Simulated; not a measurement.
# H₂ on a two-dimensional sheet of GaSb of the honeycomb type: a line through an energy map

How does the energy of H₂ on a two-dimensional sheet of GaSb of the honeycomb type (2 atoms of substrate and one adsorbate in a 1 × 1 cell) vary with height of the H2 axis above the plane of Ga1, at distance H3-H4 = 1.157 Å?

Method: DFT PBE+D3(BJ), scalar-relativistic, plane waves, PAW.

11 further runs of the same task are left out: 11 set aside as unsound or not needed.

## (1) The structure to begin with

The structure is monoclinic, space group Cm (No. 8). Conventional cell: a = 7.533 Å, b = 4.349 Å, c = 18.705 Å, α = 90.00°, β = 90.00°, γ = 90.00°. Ga (site symmetry m) has 1 H at 1.56 Å as nearest neighbours. Sb (site symmetry m) is surrounded by 1 H at 2.22 Å. Around H (site symmetry m) lie 1 H at 1.16 Å and 1 Ga at 1.56 Å. Around H (site symmetry m) lie 1 H at 1.16 Å.

Coordinates:

```xyz
4
Lattice="4.3492 0.0000 0.0000 -2.1746 3.7665 0.0000 0.0000 0.0000 18.7051" Properties=species:S:1:pos:R:3 pbc="T T T"
Ga    0.0000    2.5110    4.7051
Sb    2.1746    1.2555    4.0000
H    -0.5863    2.1725    6.1151
H    -1.5883    1.5940    6.1151
```

This is the geometry of the first run shown, built on a cell relaxed beforehand with the same method.

## (2) Plan of the line

Atoms count from 1 in the order of the input.

H2 lies flat over one site of a rigid substrate while its bond length and height are varied.

- distance H3-H4: 8 values from 0.650 to 2.542 Å
- height of the H2 axis above the plane of Ga1: 9 values from 0.45 to 3.60 Å

Nothing else is relaxed. Points are written as (first, second).

## (3) Grid point (1.157 Å, 1.41 Å)

A dipole layer in the vacuum cancels the field that periodic copies would set up if the slab's two faces differ.

Input file input.yaml:

```yaml
crystal:
  lattice:
    - [4.3491655207, 0.0, 0.0]
    - [-2.1745827604, 3.7664878262, 0.0]
    - [0.0, 0.0, 18.7051453226]
  atoms:
    - { symbol: Ga, position: [0.3333333333, 0.6666666667, 0.2515428371] }
    - { symbol: Sb, position: [0.6666666667, 0.3333333333, 0.2138449037] }
    - { symbol: H, position: [0.1535913633, 0.5767962941, 0.3269231656] }
    - { symbol: H, position: [-0.1535913633, 0.4232037059, 0.3269231656] }
basis:
  ecutwfc: 420
kpoints:
  mp_grid: { grid: [6, 6, 1] }
hamiltonian:
  xc: pbe
  pseudopotentials: { kind: paw, paw: { folder: soft_1 } }
  dispersion: d3bj
scf:
  occupations: { method: gaussian, width: 0.05 }
output:
  forces: true
  eigenvalues: true
efield:
  axis: 3
  dipole_correction: true
  ramp_width: 0.04
```

On the command line:

```sh
> dft run input.yaml --threads 1 --pin off --max-ram 3072MiB --backend cpu --events-out ev --progress --plain --runs-dir out
```

The program printed, shortened:

```text
Warning: the atoms were moved onto the symmetric positions of the space group found under crystal.symmetry.tolerance 1.0e-5 (fractional; no operation is sought that the atoms, as they stand in a round, miss by more than twice it, and no atom is moved by as much as it), and the run uses [...]
Warning: RAYON_NUM_THREADS=1 ignored (pool sized by the plan → 1); use --threads N
[...]
Pseudopotentials: kind: paw
Pseudopotential: Ga, paw, valence charge 13, recommended cutoff 420 eV (normal), <dir>
Pseudopotential: Sb, paw, valence charge 15, recommended cutoff 420 eV (normal), <dir>
Pseudopotential: H, paw, valence charge 1, recommended cutoff 420 eV (normal), <dir>
Functional definition: PBE
[...]
Crystal: 4 atoms, lattice volume = 306.410 Å³
Basis set: ecut = 420 eV, 6021 PW (Γ), exchange–correlation on 60×60×256 points (8 copies of the dense FFT grid, shifted against one another)
Bands: 19, of which v1, the nominal top of the filled ones, is band 15 counted from 1 (14 counted from 0)
Symmetry: 2 space group operations
Space group: Cm (ITA 8), of the structure as read, at distance tolerance 6.7e-5 Å
k-points: 13 of 36 (time reversal used)
[...]
SCF iter   1: F=—  HF=-10297.826208 eV  |F-HF|=—  |Δ(HF+E_count)|=         —  Δρ=2.11e-2  dr2=1.72e0  ethr=3.10e-3  p=-0.000 e·Å  D=-6.44e-6 V/Å  ΔV_dip=0.00 eV  dr2_dipole=7.49e-2  V_vac-E_F(+/−)=5.80/5.80 eV  ⟨swp⟩=7.4  Hψ=1506  notcnv=0
[...]
SCF iter   9: F=-10297.409772 eV  HF=-10297.409772 eV  |F-HF|=5.22e-8  |Δ(HF+E_count)|=   6.32e-7  Δρ=2.08e-6  dr2=2.09e-8  ethr=3.33e-10  p=0.010 e·Å  D=5.66e-3 V/Å  ΔV_dip=-0.11 eV  dr2_dipole=2.92e-9  V_vac-E_F(+/−)=4.49/4.60 eV  ⟨swp⟩=9.3  Hψ=1320  notcnv=0
[...]
SCF converged after 9 iterations
Free energy (F): -10297.409772 eV
[...]
E sigma→0 (E₀):  -10297.409662 eV
Entropy (-TS):   -0.000219 eV (-0.055 meV/atom)
Fermi energy:    -2.118883 eV
Dipole field:    D = 0.005717 V/Å  (p = 0.009680 e·Å, saw-weighted, corrected)
Work function:   Φ+ = 4.4907 eV   Φ− = 4.5977 eV
Levels:          The Fermi level and band energies are counted from a zero that moves with the ramp; work functions are not
[...]
--- Forces (eV/Å), atoms counted from 1 ---
  atom   1  Ga     0.88392683     0.51033539    -0.57572148
  atom   2  Sb    -1.05027682    -0.60637760    -0.35616388
  atom   3  H     -0.43205397    -0.24944648     2.05514015
  atom   4  H      0.59841030     0.34549235    -1.12327142
[...]
--- Band table (eV; the first three rows and the last of 13) ---
  k-point 0: bands = ["-30.6940", "-30.6828", "-30.6290", "-30.6167", "-30.6128", "-17.1643", "-17.0989", "-17.0940", "-17.0166", "-16.9772", "-13.0899", "-8.6094", "-3.6027", "-2.8428", "-2.6707", "-2.0470", "0.8453", "1.3566", "1.3980"]
[...]
```

Run time: 7.6 s. Hardware: 1 thread of Arm Neoverse V1, shared host; peak memory 0.42 GiB.

From the log: gap on the mesh 0.16 eV (a mesh can miss band crossings, so it may be none); dipole along +c 0.010 e·Å per cell.

## (4) Grid point (1.157 Å, 1.73 Å)

Edit input.yaml of step 3 so:

```diff
@@ -8,4 +8,4 @@
     - { symbol: Sb, position: [0.6666666667, 0.3333333333, 0.2138449037] }
-    - { symbol: H, position: [0.1535913633, 0.5767962941, 0.3269231656] }
-    - { symbol: H, position: [-0.1535913633, 0.4232037059, 0.3269231656] }
+    - { symbol: H, position: [0.1535913633, 0.5767962941, 0.3440307579] }
+    - { symbol: H, position: [-0.1535913633, 0.4232037059, 0.3440307579] }
 basis:
```

On the command line:

```sh
> dft run input.yaml --threads 1 --pin off --max-ram 3072MiB --backend cpu --events-out ev --progress --plain --runs-dir out
```

The program printed, shortened:

```text
Warning: the atoms were moved onto the symmetric positions of the space group found under crystal.symmetry.tolerance 1.0e-5 (fractional; no operation is sought that the atoms, as they stand in a round, miss by more than twice it, and no atom is moved by as much as it), and the run uses [...]
Warning: RAYON_NUM_THREADS=1 ignored (pool sized by the plan → 1); use --threads N
[...]
[... 5 set-up lines as earlier in the session ...]
[...]
Crystal: 4 atoms, lattice volume = 306.410 Å³
Basis set: ecut = 420 eV, 6021 PW (Γ), exchange–correlation on 60×60×256 points (8 copies of the dense FFT grid, shifted against one another)
Bands: 19, of which v1, the nominal top of the filled ones, is band 15 counted from 1 (14 counted from 0)
[... 1 set-up line as earlier in the session ...]
[...]
SCF converged after 9 iterations
Free energy (F): -10297.572148 eV
[...]
E sigma→0 (E₀):  -10297.572148 eV
Entropy (-TS):   -0.000000 eV (-0.000 meV/atom)
Fermi energy:    -2.416021 eV
Dipole field:    D = 0.017495 V/Å  (p = 0.029624 e·Å, saw-weighted, corrected)
Work function:   Φ+ = 4.7222 eV   Φ− = 5.0494 eV
Levels:          The Fermi level and band energies are counted from a zero that moves with the ramp; work functions are not
[...]
--- Forces (eV/Å), atoms counted from 1 ---
  atom   1  Ga     0.27481629     0.15866526     0.16128766
  atom   2  Sb    -0.73347495    -0.42347196    -0.55256738
  atom   3  H     -1.93472082    -1.11701158     0.77973097
  atom   4  H      2.39335936     1.38180667    -0.38843622
[...]
--- Band table (eV; the first three rows and the last of 13) ---
  k-point 0: bands = ["-30.7027", "-30.6916", "-30.6279", "-30.6086", "-30.6030", "-17.1926", "-17.1520", "-17.1247", "-17.1039", "-17.0648", "-12.8217", "-8.4014", "-3.8034", "-2.6735", "-2.5713", "-2.2613", "0.6888", "1.4010", "1.4181"]
[...]
```

Wall time 9.9 s (1 thread of Arm Neoverse V1, shared host); peak memory 0.43 GiB.

From the log: gap on the mesh 0.31 eV (a mesh can miss band crossings, so it may be none); dipole along +c 0.030 e·Å per cell.

## (5) Point (1.157 Å, 2.05 Å)

Edit input.yaml of step 4 so:

```diff
@@ -8,4 +8,4 @@
     - { symbol: Sb, position: [0.6666666667, 0.3333333333, 0.2138449037] }
-    - { symbol: H, position: [0.1535913633, 0.5767962941, 0.3440307579] }
-    - { symbol: H, position: [-0.1535913633, 0.4232037059, 0.3440307579] }
+    - { symbol: H, position: [0.1535913633, 0.5767962941, 0.3611383502] }
+    - { symbol: H, position: [-0.1535913633, 0.4232037059, 0.3611383502] }
 basis:
```

On the command line:

```sh
> dft run input.yaml --threads 1 --pin off --max-ram 3072MiB --backend cpu --events-out ev --progress --plain --runs-dir out
```

The program printed, shortened:

```text
Warning: the atoms were moved onto the symmetric positions of the space group found under crystal.symmetry.tolerance 1.0e-5 (fractional; no operation is sought that the atoms, as they stand in a round, miss by more than twice it, and no atom is moved by as much as it), and the run uses [...]
Warning: RAYON_NUM_THREADS=1 ignored (pool sized by the plan → 1); use --threads N
[...]
[... 5 set-up lines as earlier in the session ...]
[...]
Crystal: 4 atoms, lattice volume = 306.410 Å³
Basis set: ecut = 420 eV, 6021 PW (Γ), exchange–correlation on 60×60×256 points (8 copies of the dense FFT grid, shifted against one another)
Bands: 19, of which v1, the nominal top of the filled ones, is band 15 counted from 1 (14 counted from 0)
[... 1 set-up line as earlier in the session ...]
[...]
SCF iter   9: F=-10297.702740 eV  HF=-10297.702740 eV  |F-HF|=5.58e-9  |Δ(HF+E_count)|=   2.78e-7  Δρ=1.74e-6  dr2=1.14e-8  ethr=3.33e-10  p=0.045 e·Å  D=2.68e-2 V/Å  ΔV_dip=-0.50 eV  dr2_dipole=1.02e-10  V_vac-E_F(+/−)=4.48/4.98 eV  ⟨swp⟩=7.5  Hψ=1284  notcnv=0
[...]
SCF converged after 9 iterations
Free energy (F): -10297.702740 eV
[...]
E sigma→0 (E₀):  -10297.702740 eV
Fermi energy:    -2.247806 eV
Dipole field:    D = 0.026807 V/Å  (p = 0.045393 e·Å, saw-weighted, corrected)
Work function:   Φ+ = 4.4781 eV   Φ− = 4.9796 eV
Levels:          The Fermi level and band energies are counted from a zero that moves with the ramp; work functions are not
[...]
--- Forces (eV/Å), atoms counted from 1 ---
  atom   1  Ga     0.12382697     0.07149153     0.07442052
  atom   2  Sb    -0.44629377    -0.25766783    -0.44598948
  atom   3  H     -3.08050190    -1.77852860     0.39711966
  atom   4  H      3.40291800     1.96467562    -0.02555478
[...]
--- Band table (eV; the first three rows and the last of 13) ---
  k-point 0: bands = ["-30.5876", "-30.5776", "-30.5228", "-30.5055", "-30.5007", "-17.1448", "-17.0935", "-17.0781", "-17.0335", "-17.0134", "-12.5894", "-8.0220", "-4.1449", "-2.5738", "-2.5425", "-1.8973", "0.7721", "1.5150", "1.5674"]
[...]
```

It took 9.7 s on 1 thread of Arm Neoverse V1, shared host; peak memory 0.43 GiB.

From the log: gap on the mesh 0.59 eV (a mesh can miss band crossings, so it may be none); dipole along +c 0.045 e·Å per cell.

## (6) Point (1.157 Å, 2.60 Å)

Edit input.yaml of step 5 so:

```diff
@@ -8,4 +8,4 @@
     - { symbol: Sb, position: [0.6666666667, 0.3333333333, 0.2138449037] }
-    - { symbol: H, position: [0.1535913633, 0.5767962941, 0.3611383502] }
-    - { symbol: H, position: [-0.1535913633, 0.4232037059, 0.3611383502] }
+    - { symbol: H, position: [0.1535913633, 0.5767962941, 0.3905420245] }
+    - { symbol: H, position: [-0.1535913633, 0.4232037059, 0.3905420245] }
 basis:
```

On the command line:

```sh
> dft run input.yaml --threads 1 --pin off --max-ram 3072MiB --backend cpu --events-out ev --progress --plain --runs-dir out
```

The program printed, shortened:

```text
[...]
SCF converged after 9 iterations
Free energy (F): -10297.842381 eV
[...]
E sigma→0 (E₀):  -10297.842381 eV
Fermi energy:    -2.018241 eV
Dipole field:    D = 0.027880 V/Å  (p = 0.047211 e·Å, saw-weighted, corrected)
Work function:   Φ+ = 4.2323 eV   Φ− = 4.7539 eV
Levels:          The Fermi level and band energies are counted from a zero that moves with the ramp; work functions are not
[...]
--- Forces (eV/Å), atoms counted from 1 ---
  atom   1  Ga     0.04699415     0.02713208     0.00285911
  atom   2  Sb    -0.15057587    -0.08693502    -0.13897415
  atom   3  H     -3.79746556    -2.19246776     0.12372951
  atom   4  H      3.90102906     2.25226018     0.01242458
[...]
--- Band table (eV; the first three rows and the last of 13) ---
  k-point 0: bands = ["-30.4915", "-30.4858", "-30.4471", "-30.4375", "-30.4372", "-17.0309", "-16.9755", "-16.9707", "-16.9099", "-16.9041", "-12.4106", "-7.4488", "-4.6229", "-2.4649", "-2.4618", "-1.5755", "0.9718", "1.6469", "1.7327"]
[...]
```

It took 9.8 s on 1 thread of Arm Neoverse V1, shared host; peak memory 0.43 GiB.

From the log: gap on the mesh 0.89 eV; ionisation potential 4.68 eV (top face), 5.20 eV (bottom face); electron affinity 3.79 eV (top face), 4.31 eV (bottom face); dipole along +c 0.047 e·Å per cell.

## (7) Grid point (1.157 Å, 3.00 Å)

Edit input.yaml of step 6 so:

```diff
@@ -8,4 +8,4 @@
     - { symbol: Sb, position: [0.6666666667, 0.3333333333, 0.2138449037] }
-    - { symbol: H, position: [0.1535913633, 0.5767962941, 0.3905420245] }
-    - { symbol: H, position: [-0.1535913633, 0.4232037059, 0.3905420245] }
+    - { symbol: H, position: [0.1535913633, 0.5767962941, 0.4119265149] }
+    - { symbol: H, position: [-0.1535913633, 0.4232037059, 0.4119265149] }
 basis:
```

On the command line:

```sh
> dft run input.yaml --threads 1 --pin off --max-ram 3072MiB --backend cpu --events-out ev --progress --plain --runs-dir out
```

The program printed, shortened:

```text
Warning: the atoms were moved onto the symmetric positions of the space group found under crystal.symmetry.tolerance 1.0e-5 (fractional; no operation is sought that the atoms, as they stand in a round, miss by more than twice it, and no atom is moved by as much as it), and the run uses [...]
Warning: RAYON_NUM_THREADS=1 ignored (pool sized by the plan → 1); use --threads N
[...]
[... 5 set-up lines as earlier in the session ...]
[...]
Crystal: 4 atoms, lattice volume = 306.410 Å³
Basis set: ecut = 420 eV, 6021 PW (Γ), exchange–correlation on 60×60×256 points (8 copies of the dense FFT grid, shifted against one another)
Bands: 19, of which v1, the nominal top of the filled ones, is band 15 counted from 1 (14 counted from 0)
[... 1 set-up line as earlier in the session ...]
[...]
SCF iter   9: F=-10297.872654 eV  HF=-10297.872654 eV  |F-HF|=1.38e-8  |Δ(HF+E_count)|=   2.84e-7  Δρ=1.91e-6  dr2=1.26e-8  ethr=3.33e-10  p=0.046 e·Å  D=2.72e-2 V/Å  ΔV_dip=-0.51 eV  dr2_dipole=3.51e-11  V_vac-E_F(+/−)=4.19/4.70 eV  ⟨swp⟩=7.8  Hψ=1309  notcnv=0
[...]
SCF converged after 9 iterations
Free energy (F): -10297.872654 eV
[...]
E sigma→0 (E₀):  -10297.872654 eV
Fermi energy:    -1.968148 eV
Dipole field:    D = 0.027230 V/Å  (p = 0.046109 e·Å, saw-weighted, corrected)
Work function:   Φ+ = 4.1859 eV   Φ− = 4.6953 eV
Levels:          The Fermi level and band energies are counted from a zero that moves with the ramp; work functions are not
[...]
--- Forces (eV/Å), atoms counted from 1 ---
  atom   1  Ga     0.01599581     0.00923518     0.01245030
  atom   2  Sb    -0.05992853    -0.03459975    -0.03996174
  atom   3  H     -3.94219182    -2.27602551     0.04557847
  atom   4  H      3.98611335     2.30138362    -0.01803444
[...]
--- Band table (eV; the first three rows and the last of 13) ---
  k-point 0: bands = ["-30.4651", "-30.4624", "-30.4249", "-30.4201", "-30.4191", "-16.9959", "-16.9398", "-16.9379", "-16.8745", "-16.8723", "-12.3680", "-7.2231", "-4.8031", "-2.4333", "-2.4315", "-1.5059", "0.8987", "1.7334", "1.7820"]
[...]
```

Run time: 9.6 s. Hardware: 1 thread of Arm Neoverse V1, shared host; peak memory 0.43 GiB.

Read from this run: gap on the mesh 0.93 eV; ionisation potential 4.65 eV (top face), 5.16 eV (bottom face); electron affinity 3.72 eV (top face), 4.23 eV (bottom face); dipole along +c 0.046 e·Å per cell.

## (8) Grid point (1.157 Å, 3.60 Å)

Edit input.yaml of step 7 so:

```diff
@@ -8,4 +8,4 @@
     - { symbol: Sb, position: [0.6666666667, 0.3333333333, 0.2138449037] }
-    - { symbol: H, position: [0.1535913633, 0.5767962941, 0.4119265149] }
-    - { symbol: H, position: [-0.1535913633, 0.4232037059, 0.4119265149] }
+    - { symbol: H, position: [0.1535913633, 0.5767962941, 0.4440032504] }
+    - { symbol: H, position: [-0.1535913633, 0.4232037059, 0.4440032504] }
 basis:
```

On the command line:

```sh
> dft run input.yaml --threads 1 --pin off --max-ram 3072MiB --backend cpu --events-out ev --progress --plain --runs-dir out
```

The program printed, shortened:

```text
[...]
SCF converged after 9 iterations
Free energy (F): -10297.868476 eV
[...]
E sigma→0 (E₀):  -10297.868476 eV
Fermi energy:    -1.945203 eV
Dipole field:    D = 0.026361 V/Å  (p = 0.044638 e·Å, saw-weighted, corrected)
Work function:   Φ+ = 4.1740 eV   Φ− = 4.6670 eV
Levels:          The Fermi level and band energies are counted from a zero that moves with the ramp; work functions are not
[...]
--- Forces (eV/Å), atoms counted from 1 ---
  atom   1  Ga     0.00032163     0.00018569     0.02426491
  atom   2  Sb    -0.01309821    -0.00756225     0.00147220
  atom   3  H     -4.00408242    -2.31175806     0.00030674
  atom   4  H      4.01684919     2.31912896    -0.02605740
[...]
--- Band table (eV; the first three rows and the last of 13) ---
  k-point 0: bands = ["-30.4514", "-30.4507", "-30.4140", "-30.4101", "-30.4097", "-16.9768", "-16.9205", "-16.9201", "-16.8559", "-16.8554", "-12.3477", "-7.0783", "-4.9075", "-2.4161", "-2.4150", "-1.4767", "0.7218", "1.7987", "1.8081"]
[...]
```

Wall time 9.7 s (1 thread of Arm Neoverse V1, shared host); peak memory 0.43 GiB.

From the log: gap on the mesh 0.94 eV; ionisation potential 4.64 eV (top face), 5.14 eV (bottom face); electron affinity 3.71 eV (top face), 4.20 eV (bottom face); dipole along +c 0.045 e·Å per cell.

## (9) What came out

```
height of the H2 axis above the plane of Ga1 (Å)  step  energy (eV)  slope (eV per Å)
                                            1.09     –         1.37              −6.3
                                            1.41     3         0.46              −0.9
                                            1.73     4         0.30              −0.4
                                            2.05     5         0.17              −0.4
                                            2.60     6        0.030              −0.1
                                            3.00     7         0.00               0.0
                                            3.60     8       0.0042               0.0
```

Energies count from the lowest point of the line. Rows without a step come from runs not printed here or follow by symmetry. Slopes come from the forces (and the stress, where the cell changes), not from differences of energies.

**Reading.** The lowest point of the line is at 3.00 Å. The highest point computed, at 1.09 Å, lies 1.37 eV above the lowest. This is one cut through a surface in two coordinates; the map's lowest point lies off it. The gap on the mesh closes on part of the grid. The runs have no spin polarisation; an open-shell atom or a torn bond's fragment regains its moment more than about 2.3 Å from its partners, so points where that holds lie too high, by up to some tenths of an eV; an intact closed-shell molecule is not affected. Spin-orbit coupling is left out, which matters for the bands of Sb.

These are semilocal Kohn-Sham gaps, which aren't the measured quantity. Such gaps usually fall short of the measured ones; spin-orbit coupling, left out here, narrows gaps with Sb, so the two errors partly cancel.
